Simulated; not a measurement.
# InP: a surface, (110), 3 layers, part 2 of 2

Aim: cut a slab of InP (110), 3 layers from the relaxed bulk, relax it, and get surface energy and work function. The runs shown use PAW. Its runs: bulk cell relaxed (PAW); bulk in the slab's orientation (PAW); the reference run (PAW); atoms relaxed (PAW); core holes in 3d of In (PAW).

DFT PBE; a cell built from a prototype (zincblende type), not taken from measurement. The steps go on from the part before.

## 5. Slab as cut, PAW

input.yaml

```yaml
crystal:
  lattice:
    - [4.2139839818, 0.0, 0.0]
    - [0.0, 5.9594732987, 0.0]
    - [0.0, 0.0, 20.214]
  atoms:
    - { symbol: In, position: [0.25, 0.125, 0.3957657074] }
    - { symbol: P, position: [0.75, 0.875, 0.3957657074] }
    - { symbol: In, position: [0.75, 0.625, 0.5] }
    - { symbol: P, position: [0.25, 0.375, 0.5] }
    - { symbol: In, position: [0.25, 0.125, 0.6042342926] }
    - { symbol: P, position: [0.75, 0.875, 0.6042342926] }
kpoints:
  mp_grid: { grid: [6, 5, 1] }
scf:
  occupations: { method: fermi_dirac, width: 0.02 }
hamiltonian:
  xc: pbe
  pseudopotentials: { kind: paw }
output:
  forces: true
  stress: true
  eigenvalues: true
  populations: true
efield:
  axis: 3
  amplitude: 0
  dipole_correction: true
```

The run is started by

```
$ dft run input.yaml --threads 2 --pin off --max-ram 4096MiB --backend cpu --events-out ev --progress --plain --runs-dir out
```

Log:

```text
Engine: dft
Pseudopotentials: kind: paw
Pseudopotential: In, paw, valence charge 13, recommended cutoff 420 eV (normal)
Pseudopotential: P, paw, valence charge 5, recommended cutoff 420 eV (normal)
Functional definition: PBE
  parameter kappa = 0.804
  parameter beta = 0.06672455060314922
  exchange = pbe_x(kappa = kappa, mu = beta*pi^2/3)
  correlation = pbe_c(beta = beta)
Crystal: 6 atoms, lattice volume = 507.637 Å³
Basis set: ecut = 420 eV, 9851 PW (Γ), exchange–correlation on 60×80×288 points (8 copies of the dense FFT grid, shifted against one another)
Bands: 33, of which v1, the nominal top of the filled ones, is band 27 counted from 1 (26 counted from 0)
Symmetry: 2 space group operations
k-points: 12 of 30 (time reversal used)
Non-local potential: In, projectors of the file, l = 0: 2, l = 1: 2, l = 2: 2, l = 3: 2
Non-local potential: P, projectors of the file, l = 0: 2, l = 1: 2, l = 2: 2
PAW form: soft (Blöchl's): semilocal exchange-correlation on the pseudo side does not see the compensation charge
PAW one-centre angular grid: In, 590 points (default); XC on 64 Gauss nodes
PAW one-centre angular grid: P, 110 points (default); XC on 64 Gauss nodes
Initial density: superposition of atomic densities (neutral atoms: chi_scale 0, normalization atom), corrected by the library's trained network
Initial wavefunctions: pseudopotential atomic-orbital guess
Functional: x = pbe(κ = 0.804, μ = 0.2195149727645171), c = pbe(β = 0.06672455060314922)
SCF iter   1: F=—  HF=-19058.987183 eV  |F-HF|=—  |Δ(HF+E_count)|=         —  Δρ=1.91e-3  dr2=5.75e-2  ethr=1.77e-3  p=0.000 e·Å  D=4.75e-15 V/Å  ΔV_dip=-0.00 eV  dr2_dipole=1.99e-8  V_vac-E_F(+/−)=4.57/4.57 eV  ⟨swp⟩=11.0  Hψ=2175  notcnv=0  defer=1
efield: sawtooth ramp at fractional position 0.9500 (placed from the atoms, in the widest stretch of the axis that holds none; the zero of the levels goes with the place), width 0.1000; the density the first Hamiltonian is built on has a dipole p = 0.000 e·Å; the dipole correction subtracts the counter field D = 4.75e-15 V/Å, which shifts the + side's vacuum level by -0.00 eV against the − side's; the planar-averaged density in the ramp window peaks in size at 8.3e-6 e/Å³
preconditioner: auto → LDOS  [metal: Δε(μ)=0.043 eV  Ē_g=12.390 eV  σ=0.020 eV  W_gap=0.49  n_scr=56 (ndim 8)  ℏωp=12.1 eV  f_vac=0.611  D(μ)=3.09/eV (n_scr^D=6)  β→1.0]
SCF iter   2: F=—  HF=-19058.982366 eV  |F-HF|=—  |Δ(HF+E_count)|=   4.82e-3  Δρ=1.15e-3  dr2=1.62e-2  ethr=1.07e-4  p=0.000 e·Å  D=1.29e-5 V/Å  ΔV_dip=-0.00 eV  dr2_dipole=2.86e-8  V_vac-E_F(+/−)=4.63/4.63 eV  ⟨swp⟩=4.0  Hψ=953  notcnv=0  defer=12
SCF iter   3: F=—  HF=-19058.980356 eV  |F-HF|=—  |Δ(HF+E_count)|=   2.01e-3  Δρ=5.03e-4  dr2=4.18e-3  ethr=3.00e-5  p=0.000 e·Å  D=4.72e-6 V/Å  ΔV_dip=-0.00 eV  dr2_dipole=1.54e-9  V_vac-E_F(+/−)=4.62/4.62 eV  ⟨swp⟩=3.3  Hψ=832  notcnv=0  defer=12
SCF iter   4: F=—  HF=-19058.979511 eV  |F-HF|=—  |Δ(HF+E_count)|=   8.44e-4  Δρ=1.47e-4  dr2=3.03e-4  ethr=7.74e-6  p=0.000 e·Å  D=2.02e-6 V/Å  ΔV_dip=-0.00 eV  dr2_dipole=9.35e-11  V_vac-E_F(+/−)=4.63/4.63 eV  ⟨swp⟩=3.0  Hψ=839  notcnv=0  defer=12
SCF iter   5: F=—  HF=-19058.979482 eV  |F-HF|=—  |Δ(HF+E_count)|=   2.91e-5  Δρ=4.21e-5  dr2=2.76e-5  ethr=5.60e-7  p=0.000 e·Å  D=1.09e-6 V/Å  ΔV_dip=-0.00 eV  dr2_dipole=1.42e-10  V_vac-E_F(+/−)=4.64/4.64 eV  ⟨swp⟩=2.8  Hψ=745  notcnv=0  defer=12
SCF iter   6: F=—  HF=-19058.979455 eV  |F-HF|=—  |Δ(HF+E_count)|=   2.72e-5  Δρ=1.41e-5  dr2=1.59e-6  ethr=5.11e-8  p=0.000 e·Å  D=5.39e-7 V/Å  ΔV_dip=-0.00 eV  dr2_dipole=6.78e-11  V_vac-E_F(+/−)=4.64/4.64 eV  ⟨swp⟩=2.5  Hψ=653  notcnv=0  defer=12
SCF iter   7: F=—  HF=-19058.979456 eV  |F-HF|=—  |Δ(HF+E_count)|=   1.10e-6  Δρ=4.16e-6  dr2=1.17e-7  ethr=2.95e-9  p=0.000 e·Å  D=3.03e-7 V/Å  ΔV_dip=-0.00 eV  dr2_dipole=2.58e-11  V_vac-E_F(+/−)=4.64/4.64 eV  ⟨swp⟩=2.0  Hψ=710  notcnv=0  defer=12
SCF iter   8: F=-19058.979456 eV  HF=-19058.979456 eV  |F-HF|=1.85e-8  |Δ(HF+E_count)|=   1.02e-7  Δρ=1.62e-6  dr2=1.85e-8  ethr=1.85e-10  p=0.000 e·Å  D=1.81e-7 V/Å  ΔV_dip=-0.00 eV  dr2_dipole=1.23e-11  V_vac-E_F(+/−)=4.64/4.64 eV  ⟨swp⟩=13.8  Hψ=1945  notcnv=0
SCF 1 converged in 8 iterations: F = -19058.979456 eV  dr2 = 1.85e-8
SCF converged after 8 iterations
Free energy (F): -19058.979456 eV
Harris-Foulkes:  -19058.979456 eV  (|F-HF|=1.85e-8)
Internal energy: -19058.974042 eV  (E = F + TS)
E sigma→0 (E₀):  -19058.976749 eV
Entropy (-TS):   -0.005415 eV (-0.902 meV/atom)
Fermi energy:    -1.132193 eV
Dipole field:    D = -0.000003 V/Å  (p = -0.000008 e·Å, saw-weighted, corrected)
Work function:   Φ+ = 4.6398 eV   Φ− = 4.6397 eV
Levels:          The Fermi level and band energies are counted from a zero that moves with the ramp; work functions are not
--- Per-component energies (eV) ---
  E_band       = -594.854602
  E_kinetic    = 929.475488
  E_local      = -21626.860904  (includes V_loc(G=0)·N_el)
  E_nonlocal   = 1203.039674
  E_hartree    = 10151.661883
  E_xc         = -824.855767
  E_vxc        = -472.479771  (∫ρ·V_xc dr)
  E_paw        = -14171.966738  (= ΣΔE_a)
  E_vpaw       = -931.354273  (= ΣTr[D̂ρ^β])
  E_aug_tail   = 0.000086  (compensation charges beyond the density's cutoff)
  E_efield     = 0.000000  (sawtooth field / dipole correction)
  E_vefield    = 0.000000  (∫n·V_field dr)
  E_ewald      = 5280.532237
  E_smearing   = -0.005415  (= −TS)
  E_closure    = -0.000000  (closes the sum)
  Σ components = -19058.979456   (vs F -19058.979456, Δ=0.00e0)
--- Forces (eV/Å), atoms counted from 1 ---
  atom   1  In    -0.00000000    -1.12911025     0.74004135
  atom   2  P      0.00000000     0.46910928    -1.10237004
  atom   3  In     0.00000000     0.57053221    -0.00000001
  atom   4  P      0.00000000     0.74943887     0.00000165
  atom   5  In    -0.00000000    -1.12910900    -0.74004226
  atom   6  P      0.00000000     0.46910939     1.10236974
  max |Σ_I F_I| component: 2.95e-5 eV/Å
--- Stress (GPa, compression-positive) ---
       -0.735610      -0.000000      -0.000000
       -0.000000      -0.925979       0.000001
       -0.000000       0.000001       0.481913
  P = ⅓ Tr σ = -0.3932 GPa (-3.932 kbar)
--- Band table (eV; the first three rows and the last of 12) ---
  k-point 0: bands = ["-15.7092", "-15.6457", "-15.6352", "-15.6262", "-15.5824", "-15.5785", "-15.5314", "-15.5164", "-15.4708", "-15.4595", "-15.4502", "-15.4038", "-15.3557", "-15.3012", "-15.2821", "-12.0203", "-10.6336", "-10.1993", "-6.5716", "-5.3833", "-3.7043", "-3.4192", "-3.0787", "-2.4930", "-1.9675", "-1.5954", "-1.4254", "-0.9118", "0.4114", "1.0994", "1.5948", "2.0288", "2.5476"]
  k-point 1: bands = ["-15.7066", "-15.6471", "-15.6370", "-15.6237", "-15.5818", "-15.5790", "-15.5293", "-15.5150", "-15.4711", "-15.4597", "-15.4559", "-15.4067", "-15.3564", "-15.3005", "-15.2816", "-11.9048", "-10.6079", "-10.4336", "-6.3034", "-5.6960", "-3.7762", "-3.2752", "-2.9649", "-2.3974", "-1.9523", "-1.6206", "-1.4815", "-0.5722", "0.1190", "1.1617", "1.3145", "1.9226", "2.6356"]
  k-point 2: bands = ["-15.7021", "-15.6496", "-15.6390", "-15.6208", "-15.5809", "-15.5798", "-15.5253", "-15.5124", "-15.4714", "-15.4656", "-15.4601", "-15.4114", "-15.3575", "-15.2995", "-15.2808", "-11.6108", "-10.8955", "-10.5647", "-6.0585", "-5.7468", "-4.4748", "-2.6728", "-2.6599", "-2.0345", "-1.9687", "-1.9273", "-1.3407", "-0.6334", "-0.2392", "1.2705", "1.5539", "1.5949", "2.5938"]
  k-point 11: bands = ["-15.7002", "-15.6562", "-15.6523", "-15.6218", "-15.6141", "-15.5898", "-15.4984", "-15.4938", "-15.4843", "-15.4560", "-15.4042", "-15.3982", "-15.3919", "-15.3179", "-15.2591", "-10.8436", "-10.2551", "-9.8214", "-6.6005", "-6.4324", "-6.4309", "-3.5912", "-3.3979", "-3.1840", "-3.1181", "-1.9909", "-1.1511", "-1.1342", "0.1915", "1.6600", "2.3797", "2.9018", "3.0514"]
--- Löwdin populations: 6 sites ---
  site symbol       q [e]
     0     In     12.5915
     1      P      5.3359
     2     In     12.7244
     3      P      5.2441
     4     In     12.5915
     5      P      5.3359
  spilling = 0.003272 (of n_electrons = 54.000000)
```

It took 9.7 s on 2 threads of Intel Xeon Platinum 8488C (Sapphire Rapids), shared host; peak memory 0.68 GiB.

This run gives: no gap; largest force 1.350 eV/Å; work function 4.64 eV.

## 6. Atoms relaxed, PAW

input.yaml, as its differences from that of step 5:

```diff
@@ -23,3 +23,5 @@
   eigenvalues: true
-  populations: true
+relax:
+  f_tol: 0.01
+  max_steps: 40
 efield:
```

The run is started by

```
$ dft run input.yaml --threads 2 --pin off --max-ram 4096MiB --backend cpu --events-out ev --progress --plain --runs-dir out
```

Log, cut to the lines that bear on the results:

```text
Warning: output.stress: scf.convergence.dr2_threshold = 1e-7 eV (the SCF's general default) is looser than the 6e-10 eV advised for a printed stress (1e-10 eV for each atom of the cell: 6). What an SCF threshold leaves in a stress goes as its square root, and in the free energy as the [...]
Pseudopotentials: kind: paw
Pseudopotential: In, paw, valence charge 13, recommended cutoff 420 eV (normal)
Pseudopotential: P, paw, valence charge 5, recommended cutoff 420 eV (normal)
Functional definition: PBE
[...]
Crystal: 6 atoms, lattice volume = 507.637 Å³
Basis set: ecut = 420 eV, 9851 PW (Γ), exchange–correlation on 60×80×288 points (8 copies of the dense FFT grid, shifted against one another)
Bands: 33, of which v1, the nominal top of the filled ones, is band 27 counted from 1 (26 counted from 0)
Symmetry: 2 space group operations
k-points: 12 of 30 (time reversal used)
[...]
SCF iter   1: F=—  HF=-19058.987183 eV  |F-HF|=—  |Δ(HF+E_count)|=         —  Δρ=1.91e-3  dr2=5.75e-2  ethr=1.77e-3  p=0.000 e·Å  D=9.19e-15 V/Å  ΔV_dip=-0.00 eV  dr2_dipole=1.95e-8  V_vac-E_F(+/−)=4.57/4.57 eV  ⟨swp⟩=11.1  Hψ=2182  notcnv=0
[...]
relax step   1: F+E_penalty+E_count = -19058.97945640 eV  Δ(F+E_penalty+E_count) = +0.000e0 eV  max|allowed force component| = 1.129e0 eV/Å  Δτ_max = 0.0000 Å  (7 SCF iters, dr2 threshold 2.50e-6 eV, accepted)
[...]
relax step   2: F+E_penalty+E_count = -19059.81411601 eV  Δ(F+E_penalty+E_count) = -8.347e-1 eV  max|allowed force component| = 7.394e-1 eV/Å  Δτ_max = 0.1949 Å  (5 SCF iters, dr2 threshold 7.97e-5 eV, accepted)
[...]
relax step   3: F+E_penalty+E_count = -19060.04290177 eV  Δ(F+E_penalty+E_count) = -2.288e-1 eV  max|allowed force component| = 2.582e-1 eV/Å  Δτ_max = 0.1945 Å  (5 SCF iters, dr2 threshold 3.42e-5 eV, accepted)
SCF iter   1: F=—  HF=-19060.050765 eV  |F-HF|=—  |Δ(HF+E_count)|=         —  Δρ=8.22e-4  dr2=2.79e-3  ethr=3.62e-5  p=0.000 e·Å  D=1.43e-4 V/Å  ΔV_dip=-0.00 eV  dr2_dipole=3.18e-6  V_vac-E_F(+/−)=4.85/4.86 eV  ⟨swp⟩=4.5  Hψ=1197  notcnv=0  defer=19
[...]
```

## 7. The output, continued: atoms relaxed, PAW files

The log, continued, cut to the lines that bear on the results:

```text
SCF iter   2: F=—  HF=-19060.050175 eV  |F-HF|=—  |Δ(HF+E_count)|=   5.90e-4  Δρ=3.22e-4  dr2=4.72e-4  ethr=5.17e-6  p=-0.001 e·Å  D=-2.81e-4 V/Å  ΔV_dip=0.01 eV  dr2_dipole=8.47e-6  V_vac-E_F(+/−)=4.85/4.85 eV  ⟨swp⟩=2.0  Hψ=838  notcnv=0  defer=19
[...]
relax step   4: F+E_penalty+E_count = -19060.05019187 eV  Δ(F+E_penalty+E_count) = -7.290e-3 eV  max|allowed force component| = 4.991e-2 eV/Å  Δτ_max = 0.0335 Å  (6 SCF iters, dr2 threshold 8.12e-6 eV, accepted)
[...]
relax step   5: F+E_penalty+E_count = -19060.05057776 eV  Δ(F+E_penalty+E_count) = -3.859e-4 eV  max|allowed force component| = 7.905e-3 eV/Å  Δτ_max = 0.0074 Å  (6 SCF iters, dr2 threshold 1.56e-7 eV, accepted)
[...]
relax step   6: F+E_penalty+E_count = -19060.05057770 eV  Δ(F+E_penalty+E_count) = +6.399e-8 eV  max|allowed force component| = 7.884e-3 eV/Å  Δτ_max = 0.0000 Å  (2 SCF iters, accepted)
[...]
  atom   5  In     0.00000000    -0.00111294    -0.00462888
  atom   6  P     -0.00000000     0.00013286     0.00451156
[...]
--- Stress (GPa, compression-positive) ---
       -0.610727      -0.000000       0.000000
       -0.000000      -0.481652       0.000111
        0.000000       0.000111       0.001002
  P = ⅓ Tr σ = -0.3638 GPa (-3.638 kbar)
--- Band table (eV; the first three rows and the last of 12) ---
[...]
--- Relaxed structure (6 steps of the walk, 6 accepted, 0 SCFs on fresh bases) ---
  F+E_penalty+E_count = -19060.05057770 eV   max|allowed force component| = 7.884e-3 eV/Å
  atoms:
    - { symbol: In, position: [0.25, 0.09037219289725146, 0.41294788346711375] }
    - { symbol: P, position: [0.75, 0.8721498652570773, 0.38474621479717236] }
    - { symbol: In, position: [0.75, 0.6663408170597379, 0.5000060166960717] }
    - { symbol: P, position: [0.25, 0.4085902604637679, 0.49999798815066115] }
    - { symbol: In, position: [0.25, 0.09038351817707323, 0.5870511015872802] }
    - { symbol: P, position: [0.75, 0.8721633461450928, 0.6152507953017005] }
```

Wall time 44 s (2 threads of Intel Xeon Platinum 8488C (Sapphire Rapids), shared host); peak memory 0.72 GiB.

The steps of the relaxation:

```tsv
step	energy from step 1 (eV/cell)	largest force component (eV/Å)
1	0.0000	1.1291
2	-0.8347	0.7394
3	-1.0634	0.2582
4	-1.0707	0.0499
5	-1.0711	0.0079
6	-1.0711	0.0079
```

Step 1 is the start. Step 6 solves the same geometry again.

The largest move, 0.40 Å, is shared by several atoms, In1 among them.

In short: gap on the k mesh 0.74 eV; largest force 0.008 eV/Å; work function 4.85 eV.

## 8. Core holes in 3d of In, PAW

input.yaml

```yaml
crystal:
  lattice:
    - [4.2139839818, 0.0, 0.0]
    - [0.0, 5.9594732987, 0.0]
    - [0.0, 0.0, 20.214]
  atoms:
    - { symbol: In, position: [0.25, 0.0903721929, 0.4129478835] }
    - { symbol: P, position: [0.75, 0.8721498653, 0.3847462148] }
    - { symbol: In, position: [0.75, 0.6663408171, 0.5000060167] }
    - { symbol: P, position: [0.25, 0.4085902605, 0.4999979882] }
    - { symbol: In, position: [0.25, 0.0903835182, 0.5870511016] }
    - { symbol: P, position: [0.75, 0.8721633461, 0.6152507953] }
kpoints:
  mp_grid: { grid: [6, 5, 1] }
scf:
  occupations: { method: fermi_dirac, width: 0.02 }
hamiltonian:
  xc: pbe
  pseudopotentials: { kind: paw }
output:
  forces: true
  stress: true
  eigenvalues: true
  core_levels:
    shells: { In: ["3d"] }
    counted_from: conduction_bottom
    add_spin: false
```

The run is started by

```
$ dft run input.yaml --threads 2 --pin off --max-ram 4096MiB --backend cpu --events-out ev --progress --plain --runs-dir out
```

Log, cut to the lines that bear on the results:

```text
Warning: the atoms were moved onto the symmetric positions of the space group found under crystal.symmetry.tolerance 1.0e-5 (fractional; no operation is sought that the atoms, as they stand in a round, miss by more than twice it, and no atom is moved by as much as it), and the run uses [...]
Pseudopotentials: kind: paw
Pseudopotential: In, paw, valence charge 13, recommended cutoff 420 eV (normal)
Pseudopotential: P, paw, valence charge 5, recommended cutoff 420 eV (normal)
Functional definition: PBE
[...]
Crystal: 6 atoms, lattice volume = 507.637 Å³
Basis set: ecut = 420 eV, 9851 PW (Γ), exchange–correlation on 60×80×288 points (8 copies of the dense FFT grid, shifted against one another)
Bands: 33, of which v1, the nominal top of the filled ones, is band 27 counted from 1 (26 counted from 0)
Symmetry: 4 space group operations
Space group: Pmm2 (ITA 25), of the structure as read, at distance tolerance 8.0e-5 Å
k-points: 12 of 30 (time reversal used)
[...]
  atom   3  In     0.00000000    -0.00574978     0.00000000
  atom   4  P      0.00000000     0.00784949     0.00000000
  atom   5  In     0.00000000    -0.00124480    -0.00446380
  atom   6  P     -0.00000000     0.00014291     0.00399763
[...]
--- Stress (GPa, compression-positive) ---
       -0.610759      -0.000000       0.000000
       -0.000000      -0.481666       0.000000
        0.000000       0.000000       0.000983
  P = ⅓ Tr σ = -0.3638 GPa (-3.638 kbar)
--- Band table (eV; the first three rows and the last of 12) ---
[...]
--- Core levels from the conduction bottom, as differences alone (as output.core_levels.counted_from types it; a hole's nearest image at 4.2 Å) ---
  the holes have no spin, as output.core_levels.add_spin types it
  atom         alike  shell      binding/eV   shift/eV difference/eV images/eV   SCF
  In 0             2     3d               –     +0.000       443.755         –    12
  In 2             1     3d               –     -0.078       443.677         –    10
  the dataset of In with a 3d hole: scattering error 0.003 eV; free atom: scalar-relativistic, large and small components
  the two lines of In's 3d: 3d3/2 +4.523 eV and 3d5/2 -3.015 eV off its levels, 2 : 3 in strength
```

Run time: 27 s. Hardware: 2 threads of Intel Xeon Platinum 8488C (Sapphire Rapids), shared host; peak memory 0.75 GiB.

This run gives: gap on the k mesh 0.74 eV; largest force 0.008 eV/Å.

## 9. All runs together

| run | surface energy (J/m²) | work function (eV; upper / lower face where they differ) | gap (eV) | largest force (eV/Å) | time |
| --- | --- | --- | --- | --- | --- |
| Slab as cut, PAW | 0.968 | 4.64 | none | 1.350 | 9.7 s |
| Atoms relaxed, PAW | 0.626 | 4.85 | 0.74 (mesh) | 0.008 | 44 s |
| Core holes in 3d of In, PAW | – | – | 0.74 (mesh) | 0.008 | 27 s |

Surface energy: (F of the slab less that of as many bulk atoms) over twice the area, the bulk computed in the slab's orientation.

## 10. Summary of results

What follows sums up all 2 parts.

```
                     quantity      value
surface energy (PAW, relaxed)  0.63 J/m²
 work function (PAW, relaxed)    4.85 eV
```

By PAW the surface costs 0.97 J/m² as cut and 0.63 J/m² relaxed. With a gap the Fermi level lies anywhere inside it, so the work function printed is no measured quantity. Thickness wasn't converged, and no reconstruction was sought.

These are semilocal Kohn-Sham gaps, which aren't the measured quantity. Such gaps usually fall short of the measured ones.
